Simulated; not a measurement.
# CaMgF4: the cell at several levels of theory, part 2 of 3

The system is CaMgF4 in the fluorite host structure, a generated structure that needn't be the ground state.

Plane waves. Earlier steps stand in the parts before.

## Step 3: r2SCAN: cell and atoms

The cell of step 2 is the starting point.

Input file input.yaml:

```yaml
crystal:
  lattice:
    - [1.8837818377, 1.0876019527, 5.9386343639]
    - [-1.8837818377, 1.0876019527, 5.9386343639]
    - [0.0, -2.1752039005, 5.9386343648]
  atoms:
    - { symbol: Ca, position: [0.0, 0.0, 0.0] }
    - { symbol: F, position: [0.1314903571, 0.1314903571, 0.1314903571] }
    - { symbol: F, position: [0.3821826325, 0.3821826325, 0.3821826325] }
    - { symbol: Mg, position: [0.5, 0.5, 0.5] }
    - { symbol: F, position: [0.6178173675, 0.6178173675, 0.6178173675] }
    - { symbol: F, position: [0.8685096429, 0.8685096429, 0.8685096429] }
kpoints:
  mp_grid: { grid: [8, 8, 8] }
hamiltonian:
  xc: r2scan
scf:
  occupations: { method: fermi_dirac, width: 0.02 }
relax:
  f_tol: 0.005
  cell: {}
```

The run is started by

```bash
> dft run input.yaml --threads 4 --pin off --max-ram 6451MiB --backend cpu --events-out ev --progress --plain --runs-dir out
```

The program printed:

```text
Warning: RAYON_NUM_THREADS=4 ignored (pool sized by the plan → 4); use --threads N
basis.fft_grid_basis auto: the FFT boxes are laid along the combinations [[1, 0, -1], [0, 1, -1], [0, 0, 1]] of the cell's own vectors, 3.768, 3.768 and 6.324 Å long. The dense box has 30×30×48 points. Along the cell's own vectors, as sized, it would have 48×48×48, 2.56 times as many. Of the 12 symmetry operations that the crystal satisfies within crystal.symmetry.tolerance (time reversal apart; of a slab, those that keep its plane) the dense box along the cell's own vectors carries 12, and the one as laid loses 8 of those. basis.fft_grid_basis: typed keeps the cell's own vectors: state it where this run's energies or levels are differenced outside the engine with another run's, or held beside a run that keeps those vectors.
Engine: dft, x86_64-unknown-linux-gnu
Pseudopotentials: kind: paw
Pseudopotential: Ca, paw, valence charge 10, recommended cutoff 500 eV (meta_gga), Ca.paw
Pseudopotential: F, paw, valence charge 7, recommended cutoff 500 eV (meta_gga), F.paw
Pseudopotential: Mg, paw, valence charge 10, recommended cutoff 500 eV (meta_gga), Mg.paw
Functional definition: r2SCAN
  parameter k0 = 0.174
  parameter k1 = 0.065
  parameter a1 = 4.9479
  exchange = r2scan_x(k0 = k0, k1 = k1, a1 = a1)
  correlation = r2scan_c
Crystal: 6 atoms, lattice volume = 73.003 Å³
Basis set: ecut = 500 eV, 1845 PW (Γ), FFT grids on a1−a3, a2−a3, a3, exchange–correlation on 120×120×192 points (64 copies of the dense FFT grid, shifted against one another)
Bands: 30, of which v1, the nominal top of the filled ones, is band 24 counted from 1 (23 counted from 0)
Symmetry: 12 space group operations
Space group: R-3m (ITA 166), of the structure as read, at distance tolerance 4.2e-5 Å
k-points: 65 of 512
Non-local potential: Ca, projectors of the file, l = 0: 3, l = 1: 2, l = 2: 2
Non-local potential: F, projectors of the file, l = 0: 2, l = 1: 2, l = 2: 1
Non-local potential: Mg, projectors of the file, l = 0: 3, l = 1: 2, l = 2: 1
PAW form: soft (Blöchl's): semilocal exchange-correlation on the pseudo side does not see the compensation charge
PAW frozen core: Ca, regenerated for the run's functional (the file was generated under x = pbe(κ = 0.804, μ = 0.2195149727645171), c = pbe(β = 0.06672455060314922))
PAW frozen core: F, regenerated for the run's functional (the file was generated under x = pbe(κ = 0.804, μ = 0.2195149727645171), c = pbe(β = 0.06672455060314922))
PAW frozen core: Mg, regenerated for the run's functional (the file was generated under x = pbe(κ = 0.804, μ = 0.2195149727645171), c = pbe(β = 0.06672455060314922))
PAW one-centre angular grid: Ca, 302 points (default); XC on 160 Gauss nodes
PAW one-centre angular grid: F, 302 points (default); XC on 160 Gauss nodes
PAW one-centre angular grid: Mg, 302 points (default); XC on 224 Gauss nodes
Initial density: superposition of atomic densities (neutral atoms: chi_scale 0, normalization atom), corrected by the library's trained network
Initial wavefunctions: pseudopotential atomic-orbital guess
Functional: x = r2scan, c = r2scan; τ floored in thin density (d = 2e-4 eV/Å³)
SCF iter   1: F=—  HF=-6998.890452 eV  |F-HF|=—  |Δ(HF+E_count)|=         —  Δρ=9.78e-3  dr2=5.88e-2  dr2_τ=1.34e-1  ethr=1.77e-3  ⟨swp⟩=8.8  Hψ=10797  notcnv=0
preconditioner: auto → Resta (q_TF=auto, 2.544 Å⁻¹)  ε∞=3.0  [insulator: Δε(μ)=7.292 eV  Ē_g=18.901 eV  σ=0.020 eV  W_gap=1.00  n_scr=22 (ndim 8)  ℏωp=26.8 eV  f_vac=0.102  D(μ)=0.00/eV (n_scr^D=0)  ε∞_Penn≈3.0]
SCF iter   2: F=—  HF=-6999.017669 eV  |F-HF|=—  |Δ(HF+E_count)|=   1.27e-1  Δρ=4.24e-3  dr2=7.79e-3  dr2_τ=1.11e-3  ethr=1.22e-4  ⟨swp⟩=3.0  Hψ=4219  notcnv=0  defer=99
SCF iter   3: F=—  HF=-6999.016278 eV  |F-HF|=—  |Δ(HF+E_count)|=   1.39e-3  Δρ=1.42e-3  dr2=9.81e-4  dr2_τ=1.16e-4  ethr=1.62e-5  ⟨swp⟩=2.8  Hψ=3202  notcnv=0  defer=34
automatic band count: iteration 3 solves 29 bands in place of 30: the levels show a gap, and the empty bands left out lie too high to hold charge; the band table lists the bands solved (type scf.n_extra_bands for more)
SCF iter   4: F=—  HF=-6999.016081 eV  |F-HF|=—  |Δ(HF+E_count)|=   1.96e-4  Δρ=3.29e-4  dr2=4.32e-5  dr2_τ=7.62e-6  ethr=2.04e-6  ⟨swp⟩=2.0  Hψ=3123  notcnv=0  defer=34
SCF iter   5: F=—  HF=-6999.016085 eV  |F-HF|=—  |Δ(HF+E_count)|=   3.75e-6  Δρ=1.21e-4  dr2=6.27e-6  dr2_τ=8.38e-7  ethr=9.00e-8  ⟨swp⟩=2.0  Hψ=3085  notcnv=0  defer=34
SCF iter   6: F=—  HF=-6999.016084 eV  |F-HF|=—  |Δ(HF+E_count)|=   6.94e-7  Δρ=3.33e-5  dr2=4.78e-7  dr2_τ=7.41e-8  ethr=1.31e-8  ⟨swp⟩=2.0  Hψ=3086  notcnv=0  defer=34
SCF iter   7: F=-6999.016085 eV  HF=-6999.016085 eV  |F-HF|=5.41e-9  |Δ(HF+E_count)|=   9.06e-8  Δρ=8.27e-6  dr2=3.97e-8  dr2_τ=3.60e-9  ethr=2.08e-10  ⟨swp⟩=4.2  Hψ=6526  notcnv=0
SCF 1 converged in 7 iterations: F = -6999.016085 eV  dr2 = 3.97e-8
relax step   1: F+E_penalty+E_count = -6999.01608457 eV  Δ(F+E_penalty+E_count) = +0.000e0 eV  max|allowed force component| = 3.339e-2 eV/Å  Δτ_max = 0.0000 Å  P = -3.883 GPa  Ω = 73.003 Å³  (7 SCF iters, dr2 threshold 1.00e-7 eV, accepted)
Crystal: 6 atoms, lattice volume = 71.035 Å³
Basis set: ecut = 500 eV, 1803 PW (Γ), FFT grids on a1−a3, a2−a3, a3, exchange–correlation on 120×120×192 points (64 copies of the dense FFT grid, shifted against one another)
Initial density: handed on by an earlier stage of this run
Initial wavefunctions: those handed on with the density
iter 1 solved again at ethr=1.08e-5 eV; its pass at ethr=3.10e-3 eV (dr2=5.18e-3 eV) is discarded
SCF iter   1: F=—  HF=-6999.032369 eV  |F-HF|=—  |Δ(HF+E_count)|=         —  Δρ=2.05e-3  dr2=5.18e-3  dr2_τ=3.37e-2  ethr=1.08e-5  ⟨swp⟩=1.8  Hψ=10079  notcnv=0
automatic band count: iteration 1 solves 28 bands in place of 30: the levels show a gap, and the empty bands left out lie too high to hold charge; the band table lists the bands solved (type scf.n_extra_bands for more)
preconditioner: auto → Resta (q_TF=auto, 2.556 Å⁻¹)  ε∞=3.2  [insulator: Δε(μ)=7.247 eV  Ē_g=18.244 eV  σ=0.020 eV  W_gap=1.00  n_scr=22 (ndim 8)  ℏωp=27.2 eV  f_vac=0.099  D(μ)=0.00/eV (n_scr^D=0)  ε∞_Penn≈3.2]
SCF iter   2: F=—  HF=-6999.049914 eV  |F-HF|=—  |Δ(HF+E_count)|=   1.75e-2  Δρ=1.21e-3  dr2=1.87e-3  dr2_τ=6.54e-5  ethr=1.08e-5  ⟨swp⟩=3.0  Hψ=3578  notcnv=0
SCF iter   3: F=—  HF=-6999.049373 eV  |F-HF|=—  |Δ(HF+E_count)|=   5.41e-4  Δρ=6.10e-4  dr2=2.09e-4  dr2_τ=2.17e-5  ethr=3.89e-6  ⟨swp⟩=2.0  Hψ=3383  notcnv=0
SCF iter   4: F=—  HF=-6999.049352 eV  |F-HF|=—  |Δ(HF+E_count)|=   2.06e-5  Δρ=1.98e-4  dr2=2.01e-5  dr2_τ=2.87e-6  ethr=4.35e-7  ⟨swp⟩=2.0  Hψ=2914  notcnv=0
SCF iter   5: F=—  HF=-6999.049359 eV  |F-HF|=—  |Δ(HF+E_count)|=   7.10e-6  Δρ=4.42e-5  dr2=1.50e-6  dr2_τ=2.28e-7  ethr=4.19e-8  ⟨swp⟩=2.0  Hψ=2896  notcnv=0
SCF iter   6: F=-6999.049361 eV  HF=-6999.049361 eV  |F-HF|=2.61e-8  |Δ(HF+E_count)|=   1.03e-6  Δρ=2.43e-5  dr2=2.43e-7  dr2_τ=2.77e-8  ethr=1.25e-9  ⟨swp⟩=4.0  Hψ=6433  notcnv=0
SCF 2 converged in 6 iterations: F = -6999.049361 eV  dr2 = 2.43e-7
relax step   2: F+E_penalty+E_count = -6999.04936053 eV  Δ(F+E_penalty+E_count) = -3.328e-2 eV  max|allowed force component| = 9.935e-2 eV/Å  Δτ_max = 0.0079 Å  P = -1.418 GPa  Ω = 71.035 Å³  energy of the carried Pulay correction = +1.445e-3 eV  (6 SCF iters, dr2 threshold 6.00e-7 eV, accepted)
Crystal: 6 atoms, lattice volume = 69.869 Å³
Basis set: ecut = 500 eV, 1761 PW (Γ), FFT grids on a1−a3, a2−a3, a3, exchange–correlation on 120×120×192 points (64 copies of the dense FFT grid, shifted against one another)
iter 1 solved again at ethr=3.13e-6 eV; its pass at ethr=3.10e-3 eV (dr2=1.50e-3 eV) is discarded
SCF iter   1: F=—  HF=-6999.049393 eV  |F-HF|=—  |Δ(HF+E_count)|=         —  Δρ=1.78e-3  dr2=1.52e-3  dr2_τ=4.16e-2  ethr=3.13e-6  ⟨swp⟩=2.0  Hψ=10629  notcnv=0
automatic band count: iteration 1 solves 28 bands in place of 30: the levels show a gap, and the empty bands left out lie too high to hold charge; the band table lists the bands solved (type scf.n_extra_bands for more)
preconditioner: auto → Resta (q_TF=auto, 2.563 Å⁻¹)  ε∞=3.2  [insulator: Δε(μ)=7.342 eV  Ē_g=18.328 eV  σ=0.020 eV  W_gap=1.00  n_scr=22 (ndim 8)  ℏωp=27.4 eV  f_vac=0.099  D(μ)=0.00/eV (n_scr^D=0)  ε∞_Penn≈3.2]
SCF iter   2: F=—  HF=-6999.056610 eV  |F-HF|=—  |Δ(HF+E_count)|=   7.22e-3  Δρ=8.87e-4  dr2=5.08e-4  dr2_τ=4.40e-5  ethr=3.13e-6  ⟨swp⟩=2.1  Hψ=3584  notcnv=0
SCF iter   3: F=—  HF=-6999.056551 eV  |F-HF|=—  |Δ(HF+E_count)|=   5.89e-5  Δρ=3.62e-4  dr2=6.72e-5  dr2_τ=8.51e-6  ethr=1.06e-6  ⟨swp⟩=2.0  Hψ=3419  notcnv=0
SCF iter   4: F=—  HF=-6999.056558 eV  |F-HF|=—  |Δ(HF+E_count)|=   7.12e-6  Δρ=1.30e-4  dr2=8.10e-6  dr2_τ=1.08e-6  ethr=1.40e-7  ⟨swp⟩=2.0  Hψ=2925  notcnv=0
SCF iter   5: F=—  HF=-6999.056560 eV  |F-HF|=—  |Δ(HF+E_count)|=   2.13e-6  Δρ=4.72e-5  dr2=1.23e-6  dr2_τ=1.52e-7  ethr=1.69e-8  ⟨swp⟩=2.0  Hψ=2903  notcnv=0
SCF iter   6: F=-6999.056560 eV  HF=-6999.056560 eV  |F-HF|=3.94e-8  |Δ(HF+E_count)|=   3.44e-7  Δρ=9.42e-6  dr2=8.44e-8  dr2_τ=5.49e-9  ethr=1.25e-9  ⟨swp⟩=4.0  Hψ=6487  notcnv=0
SCF 3 converged in 6 iterations: F = -6999.056560 eV  dr2 = 8.44e-8
relax step   3: F+E_penalty+E_count = -6999.05656049 eV  Δ(F+E_penalty+E_count) = -7.200e-3 eV  max|allowed force component| = 2.207e-2 eV/Å  Δτ_max = 0.0145 Å  P = +0.144 GPa  Ω = 69.869 Å³  energy of the carried Pulay correction = +2.333e-3 eV  (6 SCF iters, dr2 threshold 6.00e-7 eV, accepted)
Crystal: 6 atoms, lattice volume = 69.973 Å³
Basis set: ecut = 500 eV, 1773 PW (Γ), FFT grids on a1−a3, a2−a3, a3, exchange–correlation on 120×120×192 points (64 copies of the dense FFT grid, shifted against one another)
iter 1 solved again at ethr=4.97e-8 eV; its pass at ethr=3.10e-3 eV (dr2=2.39e-5 eV) is discarded
SCF iter   1: F=—  HF=-6999.056339 eV  |F-HF|=—  |Δ(HF+E_count)|=         —  Δρ=2.95e-4  dr2=2.26e-5  dr2_τ=1.25e-3  ethr=4.97e-8  ⟨swp⟩=2.9  Hψ=9865  notcnv=0
automatic band count: iteration 1 solves 28 bands in place of 30: the levels show a gap, and the empty bands left out lie too high to hold charge; the band table lists the bands solved (type scf.n_extra_bands for more)
preconditioner: auto → Resta (q_TF=auto, 2.562 Å⁻¹)  ε∞=3.2  [insulator: Δε(μ)=7.329 eV  Ē_g=18.339 eV  σ=0.020 eV  W_gap=1.00  n_scr=22 (ndim 8)  ℏωp=27.4 eV  f_vac=0.101  D(μ)=0.00/eV (n_scr^D=0)  ε∞_Penn≈3.2]
SCF iter   2: F=—  HF=-6999.056603 eV  |F-HF|=—  |Δ(HF+E_count)|=   2.63e-4  Δρ=1.38e-4  dr2=5.42e-6  dr2_τ=1.26e-6  ethr=4.70e-8  ⟨swp⟩=2.0  Hψ=3509  notcnv=0
SCF iter   3: F=—  HF=-6999.056603 eV  |F-HF|=—  |Δ(HF+E_count)|=   6.55e-7  Δρ=5.01e-5  dr2=1.01e-6  dr2_τ=1.56e-7  ethr=1.13e-8  ⟨swp⟩=2.2  Hψ=3024  notcnv=0
SCF iter   4: F=—  HF=-6999.056603 eV  |F-HF|=—  |Δ(HF+E_count)|=   1.87e-7  Δρ=1.39e-5  dr2=1.10e-7  dr2_τ=1.49e-8  ethr=2.11e-9  ⟨swp⟩=2.1  Hψ=2696  notcnv=0
SCF iter   5: F=-6999.056603 eV  HF=-6999.056603 eV  |F-HF|=4.51e-9  |Δ(HF+E_count)|=   4.39e-8  Δρ=6.22e-6  dr2=1.44e-8  dr2_τ=2.00e-9  ethr=1.51e-10  ⟨swp⟩=4.0  Hψ=6466  notcnv=0
SCF 4 converged in 5 iterations: F = -6999.056603 eV  dr2 = 1.44e-8
relax step   4: F+E_penalty+E_count = -6999.05660339 eV  Δ(F+E_penalty+E_count) = -4.290e-5 eV  max|allowed force component| = 3.503e-3 eV/Å  Δτ_max = 0.0031 Å  P = -0.001 GPa  Ω = 69.973 Å³  energy of the carried Pulay correction = +2.253e-3 eV  (5 SCF iters, dr2 threshold 7.25e-8 eV, accepted)
Initial wavefunctions: pseudopotential atomic-orbital guess (no wavefunctions were taken with the density)
iter 1 solved again at ethr=3.10e-7 eV; its pass at ethr=3.10e-3 eV (dr2=1.49e-4 eV) is discarded
SCF iter   1: F=—  HF=-6999.053937 eV  |F-HF|=—  |Δ(HF+E_count)|=         —  Δρ=1.99e-4  dr2=2.72e-6  dr2_τ=9.71e-6  ethr=3.10e-7  ⟨swp⟩=3.0  Hψ=15675  notcnv=0
preconditioner: auto → Resta (q_TF=auto, 2.562 Å⁻¹)  ε∞=3.1  [insulator: Δε(μ)=7.331 eV  Ē_g=18.906 eV  σ=0.020 eV  W_gap=1.00  n_scr=22 (ndim 8)  ℏωp=27.4 eV  f_vac=0.101  D(μ)=0.00/eV (n_scr^D=0)  ε∞_Penn≈3.1]
SCF iter   2: F=—  HF=-6999.053943 eV  |F-HF|=—  |Δ(HF+E_count)|=   5.76e-6  Δρ=1.01e-4  dr2=7.82e-7  dr2_τ=1.30e-6  ethr=5.67e-9  ⟨swp⟩=2.1  Hψ=3105  notcnv=0
SCF iter   3: F=—  HF=-6999.053945 eV  |F-HF|=—  |Δ(HF+E_count)|=   1.45e-6  Δρ=2.21e-5  dr2=9.48e-8  dr2_τ=4.43e-8  ethr=1.63e-9  ⟨swp⟩=2.0  Hψ=3185  notcnv=0
SCF iter   4: F=—  HF=-6999.053945 eV  |F-HF|=—  |Δ(HF+E_count)|=   7.48e-9  Δρ=1.90e-6  dr2=1.40e-9  dr2_τ=2.52e-10  ethr=1.97e-10  ⟨swp⟩=2.0  Hψ=3185  notcnv=0
SCF iter   5: F=—  HF=-6999.053945 eV  |F-HF|=—  |Δ(HF+E_count)|=   1.14e-9  Δρ=5.87e-7  dr2=1.49e-10  dr2_τ=2.24e-11  ethr=2.91e-12  ⟨swp⟩=2.0  Hψ=3125  notcnv=0
SCF iter   6: F=-6999.053945 eV  HF=-6999.053945 eV  |F-HF|=1.18e-11  |Δ(HF+E_count)|=  2.00e-11  Δρ=2.54e-7  dr2=3.18e-11  dr2_τ=2.57e-12  ethr=1.00e-12  ⟨swp⟩=4.0  Hψ=6565  notcnv=0
SCF 5 converged in 6 iterations: F = -6999.053945 eV  dr2 = 3.18e-11
relax step   5: F+E_penalty+E_count = -6999.05394466 eV  Δ(F+E_penalty+E_count) = +2.659e-3 eV  max|allowed force component| = 3.511e-3 eV/Å  Δτ_max = 0.0000 Å  P = +0.038 GPa  Ω = 69.973 Å³  stress off target by 4.90e-2 GPa  SCF on the basis re-selected at this cell (its energy is not comparable with the rows above)  (6 SCF iters)
basis re-selected at this cell: Δ(F+E_penalty+E_count) = +2.659e-3 eV, ΔP = +0.039 GPa vs the last step (what re-selecting the basis moved, of the pressure what is left beyond the Pulay correction that the steps carried, after the strain that the cell walked since its last selection, with what the two solves' SCF thresholds leave and, on support functions, any second-order correction that the steps lacked; it is no measure of the basis error at this ecutwfc). This SCF's stress stands 4.90e-2 GPa from its target on what of the cell is left free (relax.cell.stress_tol is 5.00e-2 GPa) and its largest allowed force component is 3.51e-3 eV/Å (relax.f_tol is 5.00e-3 eV/Å): within both
SCF converged after 6 iterations
Free energy (F): -6999.053945 eV
Harris-Foulkes:  -6999.053945 eV  (|F-HF|=1.18e-11)
Internal energy: -6999.053945 eV  (E = F + TS)
E sigma→0 (E₀):  -6999.053945 eV
Fermi energy:    7.179110 eV
--- Per-component energies (eV) ---
  E_band       = -615.387443
  E_kinetic    = 1194.438987
  E_local      = -4304.325509  (includes V_loc(G=0)·N_el)
  E_nonlocal   = 449.489002
  E_hartree    = 1542.733670
  E_xc         = -485.336416
  E_vxc        = -704.392199  (∫ρ·V_xc dr)
  E_paw        = -1973.681375  (= ΣΔE_a)
  E_vpaw       = -384.692987  (= ΣTr[D̂ρ^β])
  E_aug_tail   = 0.003987  (compensation charges beyond the density's cutoff)
  E_vtau       = 48.623728  (kinetic-family band-sum trace: ∫τ·v_τ [+ j·A + Jᵃ·Aᵃ] dr)
  E_ewald      = -3422.003851
  E_core_change = -0.372440  (= ΣΔE_core)
  E_smearing   = -0.000000  (= −TS)
  E_closure    = 0.000000  (closes the sum)
  Σ components = -6999.053945   (vs F -6999.053945, Δ=0.00e0)
--- Forces (eV/Å), atoms counted from 1 ---
  atom   1  Ca     0.00000000     0.00000000    -0.00000000
  atom   2  F      0.00000000    -0.00000000    -0.00064945
  atom   3  F      0.00000000     0.00000000     0.00351106
  atom   4  Mg     0.00000000     0.00000000    -0.00000000
  atom   5  F     -0.00000000    -0.00000000    -0.00351106
  atom   6  F     -0.00000000     0.00000000     0.00064945
  max |Σ_I F_I| component: 1.08e-19 eV/Å
--- Stress (GPa, compression-positive) ---
        0.048976       0.000000       0.000000
        0.000000       0.048976      -0.000000
        0.000000      -0.000000       0.014696
  P = ⅓ Tr σ = 0.0375 GPa (0.375 kbar)
--- Relaxed structure (4 steps of the walk, 4 accepted, 1 SCFs on fresh bases) ---
  F+E_penalty+E_count = -6999.05394466 eV   max|allowed force component| = 3.511e-3 eV/Å   (the final SCF, on the basis selected at the relaxed cell)
  cell:  # Å, volume = 69.9730 Å³
    - [1.8559854792315866, 1.0715537176615348, 5.8639548345598]
    - [-1.8559854792315866, 1.0715537176615348, 5.8639548345598]
    - [1.4430924223315439e-33, -2.143107430477644, 5.863954835445233]
  atoms:
    - { symbol: Ca, position: [-6.846284628509213e-21, -6.846284628508588e-21, -6.84628478321589e-21] }
    - { symbol: F, position: [0.13182627157211405, 0.13182627157211405, 0.13182627157211405] }
    - { symbol: F, position: [0.38238171057400605, 0.38238171057400605, 0.382381710574006] }
    - { symbol: Mg, position: [0.5, 0.5, 0.5] }
    - { symbol: F, position: [0.6176182894259942, 0.6176182894259942, 0.6176182894259941] }
    - { symbol: F, position: [0.8681737284278861, 0.8681737284278861, 0.868173728427886] }
```

It took 19 s on 4 threads of AMD EPYC 7R43 (Zen 3), shared host; peak memory 0.71 GiB.

Step by step:

| step | energy change (meV/atom) | largest force (eV/Å) | pressure (GPa) | volume (Å³/atom) |
| --- | --- | --- | --- | --- |
| 1 | 0.0 | 0.0334 | -3.88 | 12.167 |
| 2 | -5.5 | 0.0994 | -1.42 | 11.839 |
| 3 | -6.7 | 0.0221 | 0.14 | 11.645 |
| 4 | -6.8 | 0.0035 | 0.00 | 11.662 |
| 5 | -6.3 | 0.0035 | 0.04 | 11.662 |

Step 5 solves the same cell on a plane-wave basis chosen anew, so the energy can jump there without a move.

The table lists every geometry solved, with passes on a fresh basis, whose energies don't compare exactly with the rows above.

|  | before | after | change |
| --- | --- | --- | --- |
| a (Å) | 3.768 | 3.712 | -1.48 % |
| c (Å) | 17.816 | 17.592 | -1.26 % |
| volume (Å³/atom) | 12.167 | 11.662 | -4.15 % |
| shortest distance (Å) | 2.099 | 2.069 | -1.42 % |
| space group | R-3m | R-3m | same |

(Part 2 of 3 ends here.)
